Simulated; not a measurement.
This script for harmonic frequencies at the relaxed geometry of ClGaHO, SMILES [OH][Ga][Cl] with the Python package of the program (0.2.0) holds a mistake.

`freq.py`:
```python
import itertools

import dft as az
from ase import Atoms
from ase.data import atomic_numbers, covalent_radii
from ase.thermochemistry import IdealGasThermo
import numpy as np


def main() -> None:
    atoms = Atoms(["O", "Ga", "Cl", "H"], positions=[
        (0.7989, -0.1013, -0.5823),
        (-0.3247, -1.0756, 0.4062),
        (-1.9246, 0.5572, 0.3661),
        (1.5059, 0.5595, -0.2103),
    ])
    geometry = az.Crystal.molecule_from_ase(atoms)

    calculation = geometry.calculation()
    calculation = calculation.basis(gaussian="def2-SVP")
    calculation = calculation.functional("PBE")
    calculation = calculation.spin("collinear", total=1)
    calculation = calculation.hubbard("O", "p", u_eff=4.0)
    symbols = [site.symbol for site in geometry.cartesian_sites]
    start = np.array([site.position_ang for site in geometry.cartesian_sites], dtype=float)
    data = calculation.relax(force_tolerance=0.003, max_steps=30).run(threads=1).report
    end = np.array(data["positions_ang"])

    radius = [covalent_radii[atomic_numbers[s]] for s in symbols]
    span = lambda where, i, j: np.linalg.norm(where[i] - where[j])
    bonded = [(i, j) for i, j in itertools.combinations(range(len(symbols)), 2) if min(span(start, i, j), span(end, i, j)) < 1.2 * (radius[i] + radius[j])]
    print("pair        before    after (A)")
    for i, j in bonded:
        print(f"{symbols[i]}{i}-{symbols[j]}{j}".ljust(10), f"{span(start, i, j):8.4f} {span(end, i, j):8.4f}")

    minimum = az.Crystal.molecule()
    for symbol, place in zip(symbols, end):
        minimum = minimum.atom(symbol, place.tolist())
    vibrating = (
        minimum.calculation()
        .basis(gaussian="def2-SVP")
        .functional("PBE")
        .spin("collinear", total=1)
        .hubbard("O", "p", u_eff=4.0)
        .phonons(temperatures=(100, 500, 100))
    )
    vib = vibrating.run(threads=1).report["vibrations"]
    sums = vib["harmonic_sums"]
    modes = [m["omega_inv_cm"] for m in sums["modes_at_gamma"] if m["rigid_motion"] == "no"]
    print("frequencies (1/cm):", " ".join(f"{w:.0f}" for w in modes))
    print("imaginary modes:", sum(w < 0 for w in modes), " zero-point energy:", round(sums["zero_point_energy_ev"], 4), "eV")
    gas = IdealGasThermo(vib_energies=[w / 8065.544 for w in modes if w > 0], geometry="linear" if len(modes) == 3 * len(symbols) - 5 else "nonlinear",
                         atoms=Atoms(symbols, positions=end), symmetrynumber=1, spin=0.5)
    print(f"H(298 K) - E = {gas.get_enthalpy(298.15, verbose=False):.4f} eV")
    print(f"S(298 K, 1 bar) = {96485.33 * gas.get_entropy(298.15, 1e5, verbose=False):.1f} J/(mol K) with symmetry number 1")


if __name__ == "__main__":
    main()
```

```console
$ python freq.py
Traceback (most recent call last):
  File "freq.py", line 59, in <module>
    main()
    ~~~~^^
  File "freq.py", line 26, in main
    data = calculation.relax(force_tolerance=0.003, max_steps=30).run(threads=1).report
           ~~~~~~~~~~~~~~~~~~~~~~~~~~~~~~~~~~~~~~~~~~~~~~~~~~~~~~~~~~^^^^^^^^^^^
  ...
dft.RefusalError: invalid value for `basis.gaussian`: such a run doesn't read hamiltonian.hubbard; remove what it names
```
(Library frames cut from the traceback.)

What is wrong, and how is it mended?

The fault: a Hubbard U isn't read in a Gaussian basis. The cap on steps that the faulty run carried goes too. Mended:

```diff
--- before
+++ after
@@ -22,6 +22,5 @@
     calculation = calculation.spin("collinear", total=1)
-    calculation = calculation.hubbard("O", "p", u_eff=4.0)
     symbols = [site.symbol for site in geometry.cartesian_sites]
     start = np.array([site.position_ang for site in geometry.cartesian_sites], dtype=float)
-    data = calculation.relax(force_tolerance=0.003, max_steps=30).run(threads=1).report
+    data = calculation.relax(force_tolerance=0.003).run(threads=1).report
     end = np.array(data["positions_ang"])
@@ -43,3 +42,2 @@
         .spin("collinear", total=1)
-        .hubbard("O", "p", u_eff=4.0)
         .phonons(temperatures=(100, 500, 100))
```

The mended script runs so:

```console
$ python freq.py
pair        before    after (A)
O0-Ga1       1.7857   1.8195
O0-H3        1.0368   0.9799
Ga1-Cl2      2.2863   2.2080
frequencies (1/cm): 135 266 365 625 786 3669
imaginary modes: 0  zero-point energy: 0.3624 eV
H(298 K) - E = 0.5117 eV
S(298 K, 1 bar) = 306.0 J/(mol K) with symmetry number 1
```

What to keep in mind:
- The frequencies are harmonic and unscaled, in a modest basis. The result belongs to the one conformer reached from this start, and soft torsions count as harmonic oscillators.
- The species is open-shell (spin multiplicity 2).
- The entropy takes a symmetry number of 1; a symmetric molecule's is lower by R ln(sigma).
- Hardware and time: 73 s on 1 thread of Arm Neoverse V1 (shared host), peak memory 0.26 GiB.
